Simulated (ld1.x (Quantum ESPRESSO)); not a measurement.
# V: generating and testing a TM potential

Aim: build the potential from the settings below, then test how well it stands in for the atom: other configurations, scattering, ghost states and the plane-wave cutoff that it needs.

Program: ld1.x (Quantum ESPRESSO) 7.5. Reference atom: LDA (PW92), scalar-relativistic, spherical and spin-unpolarised. All values are calculated.

### 1 The atom and the settings

The settings as typed:

```json
{
  "element": "vanadium (V, Z = 23)",
  "type": "norm-conserving Troullier–Martins (Kleinman–Bylander form)",
  "frozen core": "[Ar]",
  "valence charge": "5",
  "reference configuration": "3d3 4s2 4p0",
  "partial waves": "4s (bound): rc 2.20 bohr; 4p (bound, empty): rc 3.75 bohr; 3d (bound): rc 1.75 bohr",
  "local potential": "all-electron potential smoothed inside 1.50 bohr (lloc = -1)",
  "core correction": "Bessel-smoothed model core inside 1.30 bohr"
}
```

The outer shells as boxes (Hund's rule for the drawing; the calculation is spin-unpolarised):

```
[Ar] core
3d [↑ ][↑ ][↑ ][  ][  ]
4s [↑↓]
4p [  ][  ][  ]
```

### 2 The generation run

File V.in:

```
 &input
   title='V', zed=23., rel=1, dft='PW', iswitch=3,
   config='[Ar] 3d3 4s2 4p0',
   nld=3, rlderiv=4.05, eminld=-2.0, emaxld=5.0, deld=0.02
 /
 &inputp
   pseudotype=2, tm=.true., lloc=-1, rcloc=1.50,
   nlcc=.true., new_core_ps=.true., rcore=1.30,
   file_pseudopw='V.UPF', file_wfcaegen='ae.wfc', file_wfcncgen='nc.wfc', file_beta='beta', file_chi='chi'
 /
3
4S  1  0   2.00   0.00  2.20  2.20  0.0
4P  2  1   0.00   0.00  3.75  3.75  0.0
3D  3  2   3.00   0.00  1.75  1.75  0.0
 &test
   configts(1)='3d3 4s2 4p0'
 /
```

The run is started by

```console
$ ld1.x < V.in > V.out
```

The output, V.out (without the banner and most projector matrices):

```text
     Program LD1 v.7.5
     --------------------------- All-electron run ----------------------------

     V
     scalar relativistic calculation

     atomic number is 23.00
     dft =PW   lsd =0 sic =0 latt =0  beta=0.20 tr2=1.0E-14
     Exchange-correlation= PW
                           (   1   4   0   0   0   0   0)
     mesh =1181 r(mesh) = 100.93793 a.u. xmin = -7.00 dx = 0.01250
     1 Ry =  13.60569312 eV, c = 137.03599908

     n l     nl                  e(Ry)          e(Ha)          e(eV)
     1 0     1S 1( 2.00)      -393.3018      -196.6509     -5351.1432
     2 0     2S 1( 2.00)       -44.1781       -22.0891      -601.0737
     2 1     2P 1( 6.00)       -36.9566       -18.4783      -502.8208
     3 0     3S 1( 2.00)        -5.1326        -2.5663       -69.8320
     3 1     3P 1( 6.00)        -3.2309        -1.6155       -43.9590
     3 2     3D 1( 3.00)        -0.3955        -0.1978        -5.3816
     4 0     4S 1( 2.00)        -0.3562        -0.1781        -4.8463
     4 1     4P 1( 0.00)        -0.1122        -0.0561        -1.5260

     final scf error:  4.4E-16 reached in  27 iterations

     Etot =   -1894.122584 Ry,    -947.061292 Ha,  -25770.850618 eV

     Ekin =    1910.642818 Ry,     955.321409 Ha,   25995.619856 eV
     Encl =   -4512.273724 Ry,   -2256.136862 Ha,  -61392.611574 eV
     Eh   =     793.757732 Ry,     396.878866 Ha,   10799.624112 eV
     Exc  =     -86.249411 Ry,     -43.124705 Ha,   -1173.483012 eV

     normalization and overlap integrals

     s(1S/1S) =  1.000000  <r> =   0.0666  <r2> =    0.0060  r(max) =   0.0435
     s(2S/2S) =  1.000000  <r> =   0.3091  <r2> =    0.1129  r(max) =   0.2565
     s(2P/2P) =  1.000000  <r> =   0.2745  <r2> =    0.0929  r(max) =   0.2074
     s(3S/3S) =  1.000000  <r> =   0.9504  <r2> =    1.0435  r(max) =   0.8204
     s(3P/3P) =  1.000000  <r> =   1.0180  <r2> =    1.2240  r(max) =   0.8411
     s(3D/3D) =  1.000000  <r> =   1.4459  <r2> =    2.8358  r(max) =   0.8843
     s(4S/4S) =  1.000000  <r> =   3.3230  <r2> =   12.7755  r(max) =   2.7237
     s(4P/4P) =  1.000000  <r> =   4.6229  <r2> =   25.2671  r(max) =   3.6310

     ------------------------ End of All-electron run ------------------------

     --------------------- Generating NC pseudopotential ---------------------

      Generating local potential from pseudized AE potential:
      Matching radius rcloc =   1.5000

      Local pseudo, rcloc= 1.514 Estimated cut-off energy=    10.76 Ry

      Computing core charge for nlcc:

       r > 1.30 : true rho core
      Core charge pseudized with two Bessel functions
      Integrated core pseudo-charge :  10.07

      Wfc   4S  rcut= 2.202  Using Troullier-Martins method

      Wfc   4P  rcut= 3.723  Using Troullier-Martins method

      Wfc   3D  rcut= 1.759  Using Troullier-Martins method

     ------------------- End of pseudopotential generation -------------------

     [... the all-electron block is printed once more ...]


     Computing logarithmic derivative in   4.03810
     Computing logarithmic derivative in   4.03810
     Computing the partial wave expansion
     R is outside the sphere for l=    0 j= 0.00
     R is outside the sphere for l=    1 j= 0.00
     R is outside the sphere for l=    2 j= 0.00

     ---------------------- Testing the pseudopotential ----------------------

     V
     scalar relativistic calculation

     atomic number is 23.00   valence charge is  5.00
     dft =PW   lsd =0 sic =0 latt =0  beta=0.20 tr2=1.0E-14
     mesh =1181 r(mesh) = 100.93793 xmin = -7.00 dx = 0.01250

     n l     nl             e AE (Ry)        e PS (Ry)    De AE-PS (Ry)
     3 2     3D   1( 3.00)       -0.39554       -0.39554        0.00000
     1 0     4S   1( 2.00)       -0.35620       -0.35620       -0.00000
     2 1     4P   1( 0.00)       -0.11216       -0.11216       -0.00000

     eps = 9.0E-15  iter =  4

     Etot =   -1894.122584 Ry,    -947.061292 Ha,  -25770.850618 eV
     Etotps =   -28.528038 Ry,     -14.264019 Ha,    -388.143735 eV

     Ekin =      22.091001 Ry,      11.045501 Ha,     300.563384 eV
     Encl =     -33.487171 Ry,     -16.743586 Ha,    -455.616177 eV
     Ehrt =      10.831688 Ry,       5.415844 Ha,     147.372625 eV
     Ecxc =     -21.552630 Ry,     -10.776315 Ha,    -293.238471 eV
     (Ecc =     -16.201397 Ry,      -8.100698 Ha,    -220.431229 eV)
     Epseu=      -6.410926 Ry,      -3.205463 Ha,     -87.225096 eV

     ---------------------- End of pseudopotential test ----------------------
```

It took 1.3 s on 1 thread of Neoverse-V2, shared host. This counts the later configuration tests of the new file too.

Partial waves on a coarse radial grid (AE all-electron, PS pseudo):

```
r (bohr)    4p AE   4p PS   3d AE   3d PS
   0.188   0.1060  0.0031  0.1548  0.0382
   0.375  -0.0307  0.0122  0.4671  0.2451
   0.562  -0.1554  0.0271  0.6914  0.5756
   0.750  -0.1882  0.0480  0.7941  0.8303
   0.938  -0.1514  0.0743  0.8098  0.8966
   1.125  -0.0793  0.1054  0.7778  0.8343
   1.312   0.0053  0.1410  0.7234  0.7414
   1.500   0.0904  0.1805  0.6604  0.6623
   1.688   0.1690  0.2227  0.5966  0.5966
   1.875   0.2383  0.2659  0.5359  0.5359
   2.062   0.2979  0.3088  0.4797  0.4797
   2.250   0.3481  0.3499  0.4283  0.4283
   2.438   0.3893  0.3874  0.3820  0.3820
   2.625   0.4220  0.4195  0.3407  0.3407
   2.812   0.4474  0.4455  0.3037  0.3037
   3.000   0.4663  0.4654  0.2704  0.2704
   3.188   0.4793  0.4790  0.2408  0.2408
   3.375   0.4872  0.4872  0.2145  0.2145
   3.562   0.4907  0.4907  0.1910  0.1910
   3.750   0.4904  0.4904  0.1699  0.1699
   3.938   0.4869  0.4869  0.1511  0.1511
   4.125   0.4806  0.4806  0.1344  0.1344
   4.312   0.4721  0.4721  0.1196  0.1196
   4.500   0.4617  0.4617  0.1063  0.1063
   4.688   0.4497  0.4497  0.0944  0.0944
   4.875   0.4365  0.4365  0.0839  0.0839
```

### 3 Transferability test

File V.test.in:

```
 &input
   title='V', zed=23., rel=1, dft='PW', iswitch=2,
   config='[Ar] 3d3 4s2 4p0'
 /
 &test
   file_pseudo='V.UPF', nconf=10,
   configts(1)='3d3 4s2 4p0',
   configts(2)='3d3 4s1 4p0',
   configts(3)='3d3 4s0 4p0',
   configts(4)='3d2 4s0 4p0',
   configts(5)='3d4 4s1 4p0',
   configts(6)='3d1 4s0 4p0',
   configts(7)='3d3 4s1.5 4p0',
   configts(8)='3d3 4s0 4p2',
   configts(9)='3d3 4s2 4p0', lsdts(9)=1,
   configts(10)='3d3 4s1 4p0', lsdts(10)=1
 /
```

The run is started by

```console
$ ld1.x < V.test.in > V.test.out
```

V.test.out, the pseudopotential blocks, each with the warnings that came before it:

```text
     ---------------------- Testing the pseudopotential ----------------------

     V
     scalar relativistic calculation

     atomic number is 23.00   valence charge is  5.00
     dft =PW   lsd =0 sic =0 latt =0  beta=0.20 tr2=1.0E-14
     mesh =1181 r(mesh) = 100.93793 xmin = -7.00 dx = 0.01250

     n l     nl             e AE (Ry)        e PS (Ry)    De AE-PS (Ry)
     3 2     3D   1( 3.00)       -0.39554       -0.39554        0.00000
     1 0     4S   1( 2.00)       -0.35620       -0.35620       -0.00000
     2 1     4P   1( 0.00)       -0.11216       -0.11216        0.00000

     eps = 2.3E-15  iter =  4

     Etot =   -1894.122584 Ry,    -947.061292 Ha,  -25770.850618 eV
     Etotps =   -28.528039 Ry,     -14.264019 Ha,    -388.143742 eV

     Ekin =      22.091000 Ry,      11.045500 Ha,     300.563368 eV
     Encl =     -33.487171 Ry,     -16.743585 Ha,    -455.616172 eV
     Ehrt =      10.831688 Ry,       5.415844 Ha,     147.372623 eV
     Ecxc =     -21.552630 Ry,     -10.776315 Ha,    -293.238470 eV
     (Ecc =     -16.201397 Ry,      -8.100698 Ha,    -220.431229 eV)
     Epseu=      -6.410926 Ry,      -3.205463 Ha,     -87.225092 eV

     ---------------------- End of pseudopotential test ----------------------

     ---------------------- Testing the pseudopotential ----------------------

     V
     [...]
     n l     nl             e AE (Ry)        e PS (Ry)    De AE-PS (Ry)
     3 2     3D   1( 3.00)       -0.94944       -0.94672       -0.00272
     1 0     4S   1( 1.00)       -0.82016       -0.82100        0.00084
     2 1     4P   1( 0.00)       -0.51546       -0.51713        0.00167

     eps = 7.8E-16  iter =  7

     Etot =   -1893.539440 Ry,    -946.769720 Ha,  -25762.916537 eV
     Etotps =   -27.944514 Ry,     -13.972257 Ha,    -380.204477 eV
     dEtot_ae =       0.583144 Ry
     dEtot_ps =       0.583525 Ry,   Delta E=      -0.000381 Ry

     [...]
     ---------------------- End of pseudopotential test ----------------------

     ---------------------- Testing the pseudopotential ----------------------

     V
     [...]
     n l     nl             e AE (Ry)        e PS (Ry)    De AE-PS (Ry)
     3 2     3D   1( 3.00)       -1.58660       -1.58190       -0.00470
     1 0     4S   1( 0.00)       -1.31446       -1.31873        0.00427
     2 1     4P   1( 0.00)       -0.95064       -0.96468        0.01404  !

     eps = 2.4E-18  iter =  7

     Etot =   -1892.470887 Ry,    -946.235444 Ha,  -25748.378139 eV
     Etotps =   -26.873803 Ry,     -13.436901 Ha,    -365.636715 eV
     dEtot_ae =       1.651697 Ry
     dEtot_ps =       1.654236 Ry,   Delta E=      -0.002539 Ry

     [...]
     ---------------------- End of pseudopotential test ----------------------

     Warning: n=1, l=0 expected 0 nodes, found 1
     Warning: n=2, l=1 expected 0 nodes, found 1
     ---------------------- Testing the pseudopotential ----------------------

     V
     [...]
     n l     nl             e AE (Ry)        e PS (Ry)    De AE-PS (Ry)
     3 2     3D   1( 2.00)       -2.73547       -2.79188        0.05641  !
     1 0     4S   1( 0.00)       -2.03416       -2.03416        0.00000
     2 1     4P   1( 0.00)       -1.59176       -1.86388        0.27212  !

     eps = 7.7E-18  iter =  7

     Etot =   -1890.327493 Ry,    -945.163747 Ha,  -25719.215772 eV
     Etotps =   -24.708577 Ry,     -12.354288 Ha,    -336.177316 eV
     dEtot_ae =       3.795091 Ry
     dEtot_ps =       3.819462 Ry,   Delta E=      -0.024371 Ry

     [...]
     ---------------------- End of pseudopotential test ----------------------

     ---------------------- Testing the pseudopotential ----------------------

     V
     [...]
     n l     nl             e AE (Ry)        e PS (Ry)    De AE-PS (Ry)
     3 2     3D   1( 4.00)       -0.19290       -0.18506       -0.00785  !
     1 0     4S   1( 1.00)       -0.29698       -0.30246        0.00547  !
     2 1     4P   1( 0.00)       -0.08350       -0.08776        0.00425

     eps = 3.2E-15  iter = 11

     Etot =   -1894.083264 Ry,    -947.041632 Ha,  -25770.315643 eV
     Etotps =   -28.479738 Ry,     -14.239869 Ha,    -387.486569 eV
     dEtot_ae =       0.039320 Ry
     dEtot_ps =       0.048301 Ry,   Delta E=      -0.008981 Ry

     [...]
     ---------------------- End of pseudopotential test ----------------------

     ---------------------- Testing the pseudopotential ----------------------

     V
     [...]
     n l     nl             e AE (Ry)        e PS (Ry)    De AE-PS (Ry)
     3 2     3D   1( 1.00)       -4.07591       -4.22642        0.15051  !
     1 0     4S   1( 0.00)       -2.85288       -2.85288        0.00000
     2 1     4P   1( 0.00)       -2.34041       -2.34041        0.00000

     eps = 1.3E-15  iter =  4

     Etot =   -1886.936356 Ry,    -943.468178 Ha,  -25673.077008 eV
     Etotps =   -21.215336 Ry,     -10.607668 Ha,    -288.649352 eV
     dEtot_ae =       7.186228 Ry
     dEtot_ps =       7.312703 Ry,   Delta E=      -0.126475 Ry

     [...]
     ---------------------- End of pseudopotential test ----------------------

     ---------------------- Testing the pseudopotential ----------------------

     V
     [...]
     n l     nl             e AE (Ry)        e PS (Ry)    De AE-PS (Ry)
     3 2     3D   1( 3.00)       -0.66015       -0.65882       -0.00134
     1 0     4S   1( 1.50)       -0.58070       -0.58099        0.00029
     2 1     4P   1( 0.00)       -0.30488       -0.30527        0.00039

     eps = 3.8E-16  iter =  9

     Etot =   -1893.889109 Ry,    -946.944555 Ha,  -25767.674027 eV
     Etotps =   -28.294479 Ry,     -14.147239 Ha,    -384.965994 eV
     dEtot_ae =       0.233475 Ry
     dEtot_ps =       0.233560 Ry,   Delta E=      -0.000085 Ry

     [...]
     ---------------------- End of pseudopotential test ----------------------

     ---------------------- Testing the pseudopotential ----------------------

     V
     [...]
     n l     nl             e AE (Ry)        e PS (Ry)    De AE-PS (Ry)
     3 2     3D   1( 3.00)       -0.58077       -0.57757       -0.00320
     1 0     4S   1( 0.00)       -0.47032       -0.46899       -0.00132
     2 1     4P   1( 2.00)       -0.20009       -0.19942       -0.00067

     eps = 4.3E-15  iter = 13

     Etot =   -1893.608390 Ry,    -946.804195 Ha,  -25763.854655 eV
     Etotps =   -28.014144 Ry,     -14.007072 Ha,    -381.151844 eV
     dEtot_ae =       0.514194 Ry
     dEtot_ps =       0.513895 Ry,   Delta E=       0.000299 Ry

     [...]
     ---------------------- End of pseudopotential test ----------------------

     ---------------------- Testing the pseudopotential ----------------------

     V
     [...]
     n l     nl             e AE (Ry)        e PS (Ry)    De AE-PS (Ry)
     3 2     3D   1( 3.00)       -0.45396       -0.45352       -0.00045
     1 0     4S   1( 1.00)       -0.37691       -0.37704        0.00013
     2 1     4P   1( 0.00)       -0.12192       -0.12205        0.00013
     3 2     3D   2( 0.00)       -0.28793       -0.28163       -0.00631  !
     1 0     4S   2( 1.00)       -0.32584       -0.32575       -0.00009
     2 1     4P   2( 0.00)       -0.10009       -0.10046        0.00038

     eps = 4.7E-15  iter = 14

     Etot =   -1894.247629 Ry,    -947.123815 Ha,  -25772.551940 eV
     Etotps =   -28.657628 Ry,     -14.328814 Ha,    -389.906886 eV
     dEtot_ae =      -0.125045 Ry
     dEtot_ps =      -0.129589 Ry,   Delta E=       0.004544 Ry

     [...]
     ---------------------- End of pseudopotential test ----------------------

     ---------------------- Testing the pseudopotential ----------------------

     V
     [...]
     n l     nl             e AE (Ry)        e PS (Ry)    De AE-PS (Ry)
     3 2     3D   1( 3.00)       -1.01562       -1.01432       -0.00130
     1 0     4S   1( 1.00)       -0.86384       -0.86458        0.00075
     2 1     4P   1( 0.00)       -0.54714       -0.54941        0.00227
     3 2     3D   2( 0.00)       -0.81579       -0.80800       -0.00780  !
     1 0     4S   2( 0.00)       -0.72055       -0.72105        0.00050
     2 1     4P   2( 0.00)       -0.43833       -0.43930        0.00097

     eps = 1.1E-15  iter =  9

     Etot =   -1893.720459 Ry,    -946.860230 Ha,  -25765.379429 eV
     Etotps =   -28.130400 Ry,     -14.065200 Ha,    -382.733588 eV
     dEtot_ae =       0.402125 Ry
     dEtot_ps =       0.397639 Ry,   Delta E=       0.004486 Ry

     [...]
     ---------------------- End of pseudopotential test ----------------------
```

Energies count from the reference configuration 3d3 4s2 4p0; the error is all-electron less pseudo. Spin-polarised rows fill open shells by Hund's rule and count from the unpolarised reference. A star marks tests that logged a warning.

```csv
valence configuration,charge,ΔE all-electron (eV),error AE − PS (meV)
3d3 4s1 4p0,+1,7.934,-5.2
3d3 4s0 4p0,+2,22.472,-35
3d2 4s0 4p0 *,+3,51.635,-332
3d4 4s1 4p0,0,0.535,-122
3d1 4s0 4p0,+4,97.774,-1721
3d3 4s1.5 4p0,+0.5,3.177,-1.2
3d3 4s0 4p2,0,6.996,+4.1
3d3 4s2 4p0 (spin-polarised),0,-1.701,+62
3d3 4s1 4p0 (spin-polarised),+1,5.471,+61
```

### 4 Scattering by logarithmic derivatives

Taken from the files of the generation run. The phase is arctan(r·u′/u) with u = r·R, unwrapped, with energies in Ry. A pole is an energy at which the radial function vanishes at the test radius. The pseudo phase is shifted by a multiple of π to meet the all-electron one at the reference energy. Levels narrower than the energy grid can be missing from the poles. The last column is the largest difference on the grid between −1 and +1 Ry.

```tsv
channel	radius (bohr)	reference (Ry)	poles AE	poles PS	window around the reference with phases within 0.05 rad (Ry)	largest difference near zero (rad)
s	4.04	-0.36	0.03, 3.06	0.03, 2.85	below 1.1	0.013
p	4.04	-0.11	0.56, 3.66	0.47, 0.97, 4.06	below 0.5	2.950
d	4.04	-0.40	-0.36, 1.52, 4.64	-0.36, 1.55, 4.85	below 2.5	0.023
```

Phases (rad) along the scan:

```
E (Ry)    p AE    p PS    d AE    d PS
 -2.00   1.382   1.382   1.397   1.397
 -1.52   1.348   1.347   1.371   1.371
 -1.04   1.284   1.283   1.328   1.328
 -0.56   1.107   1.105   1.190   1.190
 -0.08  -0.477  -0.478  -1.932  -1.931
  0.40  -1.499  -1.524  -2.643  -2.629
  0.88  -1.678  -4.628  -4.382  -4.371
  1.36  -1.865  -4.858  -4.666  -4.660
  1.84  -2.803  -5.112  -4.789  -4.779
  2.32  -4.373  -6.796  -4.936  -4.910
  2.80  -4.589  -7.614  -5.648  -5.370
  3.28  -4.671  -7.758  -7.512  -7.389
  3.76  -4.723  -7.824  -7.734  -7.701
  4.24  -4.769  -7.871  -7.812  -7.792
  4.72  -4.828  -7.916  -7.862  -7.843
```

### 5 Cutoff and ghost test in a Bessel basis

This step uses the generator's waves and projectors in a separate script. Basis: spherical Bessel functions vanishing at 20 bohr, q² up to the cutoff; potential fixed at the reference.

All-electron valence levels (Ry): 4s -0.3562, 4p -0.1122, 3d -0.3955. The lowest levels of each channel (Ry) by cutoff; the last column sums, over occupied levels, occupation times the distance from the level at 400 Ry. A positive value at high cutoff is not a bound level.

```
cutoff (Ry)     s #1     s #2     p #1     d #1    f #1  Σ f·Δε (mRy)
          8  -0.7248  -0.3401  -0.1121   0.0432  0.1083        1348.4
         15  -2.4081  -0.3553  -0.1121   0.0374  0.1083        1300.5
         30  -3.0058  -0.3560  -0.1121  -0.0551  0.1083        1021.6
         45  -3.0360  -0.3562  -0.1121  -0.3023  0.1083         279.7
         70  -3.0399  -0.3562  -0.1121  -0.3941  0.1083           4.3
         80  -3.0399  -0.3562  -0.1121  -0.3952  0.1083           0.9
        100  -3.0399  -0.3562  -0.1121  -0.3954  0.1083           0.4
        400  -3.0399  -0.3562  -0.1121  -0.3955  0.1083           0.0
```

The sum stays within 10 mRy from 70 Ry and within 1 mRy from 80 Ry. The sum leaves out empty levels, which can need more. Ghost test: ghost state, bound below the all-electron valence or empty levels of the same l: s at -41.4 eV.

### 6 What came out

| quantity | value |
| --- | --- |
| cutoffs for 10 and 1 mRy, occupied levels | 70 Ry and 80 Ry |
| bound ghosts | s at -41.36 eV |
| largest test error (AE − PS), unpolarised tests | -1721 meV, for 3d1 4s0 4p0 |
| largest phase difference near zero energy, channels read | 2.950 rad |

In words: It has a bound ghost (s), a state that the atom doesn't have, and that rules the file out. The worst unpolarised test, 3d1 4s0 4p0, is off by 1721 meV on 97.8 eV; by total energies transferability rates as poor. That test lies far up in energy; among those under 40 eV, nearer to bonding, the largest error is 122 meV. It counts as of middling hardness, with 70 Ry needed at the looser tolerance. The slowest occupied level is 3d: taken alone it needs 80 Ry to come within 1 mRy, against 15 Ry for 4s. Of the channels read, p scatters worst near zero energy, by up to 2.95 rad. A step near π is an extra or missing state, not a misfit of shape. The pseudo curves have a pole with no partner nearby in the atom's: p at 0.97 Ry. At positive energy that is a spurious or a displaced resonance.
